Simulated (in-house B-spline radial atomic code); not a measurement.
**Lv⁷⁺: excited configurations in jj coupling**

Wanted: excitation energies of Lv⁷⁺ as differences of total energies (ΔSCF).

Program: in-house B-spline radial atomic code version 1. Level of theory: Dirac-Hartree-Fock, average of configuration, Fermi nucleus, basis-set limit. These are calculated values, not measurements, unless marked.

## Step 1: The atom as given

| Quantity | Value |
| --- | --- |
| element | livermorium (Z = 116) |
| charge | +7 |
| electrons | 109 |
| configuration | 1s2 2s2 2p6 3s2 3p6 3d10 4s2 4p6 4d10 4f14 5s2 5p6 5d10 5f14 6s2 6p6 6d-4 6d+3 7s2 |
| Hamiltonian | Dirac-Coulomb |
| nucleus | Fermi, rms radius 6.123 fm |

In configurations, a minus sign after the shell means j = l − 1/2 and a plus sign j = l + 1/2; the count of electrons follows.

The configuration is taken from the isoelectronic series, and need not be the lowest at this charge.

The run's settings:

```ini
Z = 116
electrons = 109.0
configuration = 1s2 2s2 2p6 3s2 3p6 3d10 4s2 4p6 4d10 4f14 5s2 5p6 5d10 5f14 6s2 6p6 6d-4 6d+3 7s2
hamiltonian = dirac
method = hf
spin_polarised = False
nucleus = fermi
rms_radius = 6.122588435307758
mass_number = 293
atomic_mass = 293.204583
speed_of_light = 137.035999084
```

From the earlier run of the reference: total energy -52194.240105 hartree. Levels, eight at most:

| orbital | occupation | energy (eV) | <r> (bohr) |
| --- | --- | --- | --- |
| 6s1/2 | 2 | -301.89 | 0.8457 |
| 6p1/2 | 2 | -253.23 | 0.8927 |
| 5f5/2 | 6 | -237.53 | 0.6328 |
| 5f7/2 | 8 | -228.37 | 0.6455 |
| 6p3/2 | 4 | -183.05 | 1.087 |
| 6d3/2 | 4 | -121.59 | 1.263 |
| 6d5/2 | 3 | -114.76 | 1.328 |
| 7s1/2 | 2 | -101.46 | 1.725 |

## Step 2: Configuration 1s2 2s2 2p6 3s2 3p6 3d10 4s2 4p6 4d10 4f14 5s2 5p6 5d10 5f14 6s2 6p6 6d-2 6d+4 7s2 10p-1

The run's settings:

```ini
Z = 116
electrons = 109.0
configuration = 1s2 2s2 2p6 3s2 3p6 3d10 4s2 4p6 4d10 4f14 5s2 5p6 5d10 5f14 6s2 6p6 6d-2 6d+4 7s2 10p-1
hamiltonian = dirac
method = hf
spin_polarised = False
nucleus = fermi
rms_radius = 6.122588435307758
mass_number = 293
atomic_mass = 293.204583
speed_of_light = 137.035999084
```

Results of the run (chosen fields of its result record, rounded):

```text
status: converged
iterations: 10
energy [hartree]: {"total": -52190.3843492, "kinetic": 77739.6978351, "nuclear": -147113.850081, "coulomb": 17902.5037639, "exact_exchange": -718.735866918}
breit [hartree]: {"gaunt": 102.2974, "retardation": -10.19584, "frequency_dependence": -2.971861}
qed [hartree]: {"uehling": -40.73192, "wichmann_kroll": 2.615643}
recoil [hartree]: 0.04421063
orbitals [hartree, bohr; first row names the columns]:
  - ["name", "occ", "eps", "<r>"]
  - ["1s1/2", 2.0, -7799.3412, 0.0091518]
  - ["2s1/2", 2.0, -1625.8487, 0.037476]
  - ["2p1/2", 2.0, -1587.4199, 0.028698]
  - ["2p3/2", 4.0, -1097.7534, 0.042824]
  - ["3s1/2", 2.0, -446.7579, 0.10001]
  - ["3p1/2", 2.0, -427.36205, 0.092043]
  - ["3p3/2", 4.0, -307.44799, 0.11715]
  - ["3d3/2", 4.0, -276.63632, 0.09976]
  - ["3d5/2", 6.0, -257.25248, 0.10643]
  - ["4s1/2", 2.0, -135.18636, 0.21483]
  - ["4p1/2", 2.0, -125.43948, 0.20994]
  - ["4p3/2", 4.0, -90.576636, 0.25449]
  - ["4d3/2", 4.0, -75.30745, 0.24565]
  - ["4d5/2", 6.0, -69.892142, 0.25727]
  - ["4f5/2", 6.0, -49.948148, 0.23627]
  - ["4f7/2", 8.0, -48.355533, 0.24164]
  - ["5s1/2", 2.0, -40.314579, 0.42468]
  - ["5p1/2", 2.0, -35.770229, 0.43014]
  - ["5p3/2", 4.0, -25.609597, 0.51445]
  - ["5d3/2", 4.0, -18.882979, 0.54035]
  - ["5d5/2", 6.0, -17.459774, 0.56442]
  - ["5f5/2", 6.0, -9.2778234, 0.63024]
  - ["5f7/2", 8.0, -8.9587597, 0.64474]
  - ["6s1/2", 2.0, -11.626854, 0.84266]
  - ["6p1/2", 2.0, -9.7572034, 0.88483]
  - ["6p3/2", 4.0, -7.2516746, 1.0786]
  - ["6d3/2", 2.0, -4.9255702, 1.242]
  - ["6d5/2", 4.0, -4.6841077, 1.3027]
  - ["7s1/2", 2.0, -4.1055263, 1.6849]
  - ["10p1/2", 1.0, -0.80844061, 7.3725]
sum_r [bohr^k]: {"-1": 1269.523, "1": 54.4178, "2": 100.6254}
energy_minus_base [hartree]: 3.85575626
```

Run time: 2 s. Hardware: 1 thread, shared host.

energy_minus_base is the energy less that of the reference run.

Radial density 4πr²n(r) and radial functions P(r) = rR(r):

| r (bohr) | 4πr²n | 6d5/2 | 10p1/2 |
| --- | --- | --- | --- |
| 0.00169 | 143.6 | 0.0001 | 0.0132 |
| 0.00280 | 193.4 | 0.0004 | 0.0189 |
| 0.00466 | 221.1 | 0.0016 | 0.0269 |
| 0.00773 | 204.8 | 0.0063 | 0.0366 |
| 0.0128 | 180.2 | 0.0222 | 0.0435 |
| 0.0213 | 217.4 | 0.0696 | 0.0339 |
| 0.0354 | 226.2 | 0.1741 | -0.0087 |
| 0.0588 | 205.1 | 0.2874 | -0.0572 |
| 0.0976 | 231.7 | 0.1475 | -0.0087 |
| 0.162 | 176.7 | -0.3200 | 0.0796 |
| 0.269 | 138.2 | -0.1294 | -0.0596 |
| 0.447 | 82.64 | 0.5724 | -0.0339 |
| 0.742 | 44.72 | -0.2797 | 0.1485 |
| 1.23 | 15.56 | -1.0499 | -0.1795 |
| 2.04 | 2.413 | -0.4334 | 0.0627 |
| 3.39 | 0.02712 | -0.0293 | 0.0545 |
| 5.64 | 0.008523 | -0.0001 | -0.0923 |
| 9.36 | 0.1581 | 0.0000 | 0.3976 |
| 15.5 | 8.407e-05 | 0.0000 | 0.0092 |
| 25.8 | 5.614e-11 | 0.0000 | 0.0000 |

Clear maxima of the radial density (full grid of the record): 0.0047, 0.028, 0.076, 0.21, 4.4, 7.3 bohr.

## Step 3: 1s2 2s2 2p6 3s2 3p6 3d10 4s2 4p6 4d10 4f14 5s2 5p6 5d10 5f-6 5f+7 6s2 6p6 6d-3 6d+4 7s2 11g+1

The run's settings:

```ini
Z = 116
electrons = 109.0
configuration = 1s2 2s2 2p6 3s2 3p6 3d10 4s2 4p6 4d10 4f14 5s2 5p6 5d10 5f-6 5f+7 6s2 6p6 6d-3 6d+4 7s2 11g+1
hamiltonian = dirac
method = hf
spin_polarised = False
nucleus = fermi
rms_radius = 6.122588435307758
mass_number = 293
atomic_mass = 293.204583
speed_of_light = 137.035999084
```

From the record:

```text
status: converged
iterations: 10
energy [hartree]: {"total": -52186.0864113, "kinetic": 77737.894221, "nuclear": -147061.930359, "coulomb": 17855.3258047, "exact_exchange": -717.376078068}
breit [hartree]: {"gaunt": 102.3135, "retardation": -10.19779, "frequency_dependence": -2.972396}
qed [hartree]: {"uehling": -40.73298, "wichmann_kroll": 2.615708}
recoil [hartree]: 0.04421482
orbitals [hartree, bohr; first row names the columns]:
  - ["name", "occ", "eps", "<r>"]
  - ["1s1/2", 2.0, -7799.7973, 0.0091518]
  - ["2s1/2", 2.0, -1626.3296, 0.037476]
  - ["2p1/2", 2.0, -1587.8949, 0.028699]
  - ["2p3/2", 4.0, -1098.2385, 0.042825]
  - ["3s1/2", 2.0, -447.27902, 0.10001]
  - ["3p1/2", 2.0, -427.88433, 0.092045]
  - ["3p3/2", 4.0, -307.96568, 0.11714]
  - ["3d3/2", 4.0, -277.16538, 0.099761]
  - ["3d5/2", 6.0, -257.76314, 0.10643]
  - ["4s1/2", 2.0, -135.69658, 0.21481]
  - ["4p1/2", 2.0, -125.95455, 0.20992]
  - ["4p3/2", 4.0, -91.076429, 0.25445]
  - ["4d3/2", 4.0, -75.816963, 0.2456]
  - ["4d5/2", 6.0, -70.389004, 0.2572]
  - ["4f5/2", 6.0, -50.461483, 0.23618]
  - ["4f7/2", 8.0, -48.846649, 0.24183]
  - ["5s1/2", 2.0, -40.778134, 0.42424]
  - ["5p1/2", 2.0, -36.249187, 0.42962]
  - ["5p3/2", 4.0, -26.016562, 0.51328]
  - ["5d3/2", 4.0, -19.320936, 0.53851]
  - ["5d5/2", 6.0, -17.811955, 0.56234]
  - ["5f5/2", 6.0, -9.6723502, 0.62563]
  - ["5f7/2", 7.0, -9.3241877, 0.6389]
  - ["6s1/2", 2.0, -11.92159, 0.83813]
  - ["6p1/2", 2.0, -10.075328, 0.88043]
  - ["6p3/2", 4.0, -7.4709753, 1.069]
  - ["6d3/2", 3.0, -5.1120436, 1.2261]
  - ["6d5/2", 4.0, -4.8471075, 1.2871]
  - ["7s1/2", 2.0, -4.2356759, 1.6695]
  - ["11g9/2", 1.0, -0.30406894, 18.353]
sum_r [bohr^k]: {"-1": 1269.076, "1": 65.70342, "2": 422.2675}
energy_minus_base [hartree]: 8.15369418
```

It took 2.2 s on 1 thread, shared host.

## Step 4: 1s2 2s2 2p6 3s2 3p6 3d10 4s2 4p6 4d10 4f14 5s2 5p6 5d10 5f14 6s2 6p6 6d-3 6d+3 7s2 9s1

The run's settings:

```ini
Z = 116
electrons = 109.0
configuration = 1s2 2s2 2p6 3s2 3p6 3d10 4s2 4p6 4d10 4f14 5s2 5p6 5d10 5f14 6s2 6p6 6d-3 6d+3 7s2 9s1
hamiltonian = dirac
method = hf
spin_polarised = False
nucleus = fermi
rms_radius = 6.122588435307758
mass_number = 293
atomic_mass = 293.204583
speed_of_light = 137.035999084
```

From the record:

```text
status: converged
iterations: 9
energy [hartree]: {"total": -52191.0703258, "kinetic": 77740.9312007, "nuclear": -147126.433584, "coulomb": 17913.2537031, "exact_exchange": -718.821645502}
breit [hartree]: {"gaunt": 102.3001, "retardation": -10.19585, "frequency_dependence": -2.971705}
qed [hartree]: {"uehling": -40.73226, "wichmann_kroll": 2.615657}
recoil [hartree]: 0.04421151
orbitals [hartree, bohr; first row names the columns]:
  - ["name", "occ", "eps", "<r>"]
  - ["1s1/2", 2.0, -7799.2343, 0.0091518]
  - ["2s1/2", 2.0, -1625.7434, 0.037476]
  - ["2p1/2", 2.0, -1587.3163, 0.028698]
  - ["2p3/2", 4.0, -1097.6458, 0.042824]
  - ["3s1/2", 2.0, -446.65609, 0.10001]
  - ["3p1/2", 2.0, -427.26066, 0.092044]
  - ["3p3/2", 4.0, -307.34561, 0.11715]
  - ["3d3/2", 4.0, -276.53823, 0.099759]
  - ["3d5/2", 6.0, -257.14817, 0.10643]
  - ["4s1/2", 2.0, -135.08547, 0.21483]
  - ["4p1/2", 2.0, -125.34184, 0.20994]
  - ["4p3/2", 4.0, -90.474875, 0.25449]
  - ["4d3/2", 4.0, -75.212427, 0.24564]
  - ["4d5/2", 6.0, -69.787681, 0.25728]
  - ["4f5/2", 6.0, -49.849076, 0.23627]
  - ["4f7/2", 8.0, -48.253512, 0.24164]
  - ["5s1/2", 2.0, -40.215299, 0.42467]
  - ["5p1/2", 2.0, -35.679742, 0.43009]
  - ["5p3/2", 4.0, -25.506645, 0.51452]
  - ["5d3/2", 4.0, -18.795021, 0.54027]
  - ["5d5/2", 6.0, -17.353294, 0.56456]
  - ["5f5/2", 6.0, -9.1863223, 0.63112]
  - ["5f7/2", 8.0, -8.8560401, 0.64448]
  - ["6s1/2", 2.0, -11.535661, 0.84292]
  - ["6p1/2", 2.0, -9.7067555, 0.88745]
  - ["6p3/2", 4.0, -7.1352452, 1.0787]
  - ["6d3/2", 3.0, -4.8479948, 1.2437]
  - ["6d5/2", 3.0, -4.5949492, 1.3051]
  - ["7s1/2", 2.0, -4.0288332, 1.6871]
  - ["9s1/2", 1.0, -1.2617369, 4.8367]
sum_r [bohr^k]: {"-1": 1269.632, "1": 51.84816, "2": 66.02328}
energy_minus_base [hartree]: 3.16977964
```

Run time: 1.9 s. Hardware: 1 thread, shared host.

## Step 5: 1s2 2s2 2p6 3s2 3p6 3d10 4s2 4p6 4d10 4f14 5s2 5p6 5d10 5f14 6s2 6p6 6d-2 6d+5 7s2

The run's settings:

```ini
Z = 116
electrons = 109.0
configuration = 1s2 2s2 2p6 3s2 3p6 3d10 4s2 4p6 4d10 4f14 5s2 5p6 5d10 5f14 6s2 6p6 6d-2 6d+5 7s2
hamiltonian = dirac
method = hf
spin_polarised = False
nucleus = fermi
rms_radius = 6.122588435307758
mass_number = 293
atomic_mass = 293.204583
speed_of_light = 137.035999084
```

From the record:

```text
status: converged
iterations: 10
energy [hartree]: {"total": -52193.792851, "kinetic": 77742.02927, "nuclear": -147175.491274, "coulomb": 17959.3788098, "exact_exchange": -719.709656472}
breit [hartree]: {"gaunt": 102.2971, "retardation": -10.19612, "frequency_dependence": -2.971834}
qed [hartree]: {"uehling": -40.73087, "wichmann_kroll": 2.615577}
recoil [hartree]: 0.04421196
orbitals [hartree, bohr; first row names the columns]:
  - ["name", "occ", "eps", "<r>"]
  - ["1s1/2", 2.0, -7798.8018, 0.0091518]
  - ["2s1/2", 2.0, -1625.3042, 0.037476]
  - ["2p1/2", 2.0, -1586.8751, 0.028698]
  - ["2p3/2", 4.0, -1097.2102, 0.042824]
  - ["3s1/2", 2.0, -446.21801, 0.10001]
  - ["3p1/2", 2.0, -426.8213, 0.092044]
  - ["3p3/2", 4.0, -306.90964, 0.11715]
  - ["3d3/2", 4.0, -276.09548, 0.099761]
  - ["3d5/2", 6.0, -256.71439, 0.10643]
  - ["4s1/2", 2.0, -134.65207, 0.21484]
  - ["4p1/2", 2.0, -124.90415, 0.20995]
  - ["4p3/2", 4.0, -90.044132, 0.2545]
  - ["4d3/2", 4.0, -74.773421, 0.24566]
  - ["4d5/2", 6.0, -69.361909, 0.25727]
  - ["4f5/2", 6.0, -49.414419, 0.23628]
  - ["4f7/2", 8.0, -47.823041, 0.24165]
  - ["5s1/2", 2.0, -39.788661, 0.42473]
  - ["5p1/2", 2.0, -35.242212, 0.4302]
  - ["5p3/2", 4.0, -25.088543, 0.5145]
  - ["5d3/2", 4.0, -18.358981, 0.54052]
  - ["5d5/2", 6.0, -16.943534, 0.56454]
  - ["5f5/2", 6.0, -8.7588306, 0.63108]
  - ["5f7/2", 8.0, -8.444523, 0.64615]
  - ["6s1/2", 2.0, -11.127119, 0.84511]
  - ["6p1/2", 2.0, -9.2559678, 0.88768]
  - ["6p3/2", 4.0, -6.8101881, 1.0869]
  - ["6d3/2", 2.0, -4.4753118, 1.2599]
  - ["6d5/2", 5.0, -4.2486577, 1.3239]
  - ["7s1/2", 2.0, -3.7435614, 1.7204]
sum_r [bohr^k]: {"-1": 1270.055, "1": 48.62309, "2": 43.02853}
energy_minus_base [hartree]: 0.447254487
```

It took 1.8 s on 1 thread, shared host.

## Step 6: Run with 1s2 2s2 2p6 3s2 3p6 3d10 4s2 4p6 4d10 4f14 5s2 5p6 5d10 5f14 6s2 6p6 6d-1 6d+6 7s2

The run's settings:

```ini
Z = 116
electrons = 109.0
configuration = 1s2 2s2 2p6 3s2 3p6 3d10 4s2 4p6 4d10 4f14 5s2 5p6 5d10 5f14 6s2 6p6 6d-1 6d+6 7s2
hamiltonian = dirac
method = hf
spin_polarised = False
nucleus = fermi
rms_radius = 6.122588435307758
mass_number = 293
atomic_mass = 293.204583
speed_of_light = 137.035999084
```

From the record:

```text
status: converged
iterations: 10
energy [hartree]: {"total": -52193.5874167, "kinetic": 77741.4908678, "nuclear": -147172.418333, "coulomb": 17957.5116273, "exact_exchange": -720.171578807}
breit [hartree]: {"gaunt": 102.2947, "retardation": -10.19616, "frequency_dependence": -2.971987}
qed [hartree]: {"uehling": -40.73107, "wichmann_kroll": 2.61559}
recoil [hartree]: 0.04421264
orbitals [hartree, bohr; first row names the columns]:
  - ["name", "occ", "eps", "<r>"]
  - ["1s1/2", 2.0, -7798.8298, 0.0091518]
  - ["2s1/2", 2.0, -1625.331, 0.037476]
  - ["2p1/2", 2.0, -1586.8996, 0.028698]
  - ["2p3/2", 4.0, -1097.2389, 0.042824]
  - ["3s1/2", 2.0, -446.24167, 0.10001]
  - ["3p1/2", 2.0, -426.84402, 0.092044]
  - ["3p3/2", 4.0, -306.93359, 0.11715]
  - ["3d3/2", 4.0, -276.11517, 0.099762]
  - ["3d5/2", 6.0, -256.74017, 0.10643]
  - ["4s1/2", 2.0, -134.6751, 0.21484]
  - ["4p1/2", 2.0, -124.92341, 0.20995]
  - ["4p3/2", 4.0, -90.06778, 0.25449]
  - ["4d3/2", 4.0, -74.790346, 0.24568]
  - ["4d5/2", 6.0, -69.388116, 0.25726]
  - ["4f5/2", 6.0, -49.435287, 0.23628]
  - ["4f7/2", 8.0, -47.846816, 0.24165]
  - ["5s1/2", 2.0, -39.810771, 0.42473]
  - ["5p1/2", 2.0, -35.254866, 0.43026]
  - ["5p3/2", 4.0, -25.114066, 0.51443]
  - ["5d3/2", 4.0, -18.369655, 0.54061]
  - ["5d5/2", 6.0, -16.972585, 0.56387]
  - ["5f5/2", 6.0, -8.7732482, 0.63026]
  - ["5f7/2", 8.0, -8.4700741, 0.64648]
  - ["6s1/2", 2.0, -11.143084, 0.84481]
  - ["6p1/2", 2.0, -9.2306132, 0.88521]
  - ["6p3/2", 4.0, -6.8516055, 1.087]
  - ["6d3/2", 1.0, -4.4783247, 1.2588]
  - ["6d5/2", 6.0, -4.2639132, 1.3226]
  - ["7s1/2", 2.0, -3.7508489, 1.7184]
sum_r [bohr^k]: {"-1": 1270.028, "1": 48.66275, "2": 43.14295}
energy_minus_base [hartree]: 0.652688806
```

It took 1.7 s on 1 thread, shared host.

## Step 7: Energies above the reference

| net move | configuration | energy above the reference (eV) | largest <r> (bohr) |
| --- | --- | --- | --- |
| 2×6d3/2 → 2×6d5/2 | 1s2 2s2 2p6 3s2 3p6 3d10 4s2 4p6 4d10 4f14 5s2 5p6 5d10 5f14 6s2 6p6 6d-2 6d+5 7s2 | 12.170 | 1.72 |
| 3×6d3/2 → 3×6d5/2 | 1s2 2s2 2p6 3s2 3p6 3d10 4s2 4p6 4d10 4f14 5s2 5p6 5d10 5f14 6s2 6p6 6d-1 6d+6 7s2 | 17.761 | 1.72 |
| 6d3/2 → 9s | 1s2 2s2 2p6 3s2 3p6 3d10 4s2 4p6 4d10 4f14 5s2 5p6 5d10 5f14 6s2 6p6 6d-3 6d+3 7s2 9s1 | 86.254 | 4.84 |
| 2×6d3/2 → 10p1/2, 6d5/2 | 1s2 2s2 2p6 3s2 3p6 3d10 4s2 4p6 4d10 4f14 5s2 5p6 5d10 5f14 6s2 6p6 6d-2 6d+4 7s2 10p-1 | 104.92 | 7.37 |
| 5f7/2, 6d3/2 → 11g9/2, 6d5/2 | 1s2 2s2 2p6 3s2 3p6 3d10 4s2 4p6 4d10 4f14 5s2 5p6 5d10 5f-6 5f+7 6s2 6p6 6d-3 6d+4 7s2 11g+1 | 221.87 | 18.4 |

At the bottom stands 2×6d3/2 → 2×6d5/2 (12.170 eV), at the top 5f7/2, 6d3/2 → 11g9/2, 6d5/2 (221.87 eV). 2 of them lie more than 2 % above the ionisation threshold that Koopmans' theorem gives (101.46 eV), where such states can decay by emitting an electron. These are averages over configurations, without correlation, not spectroscopic levels.
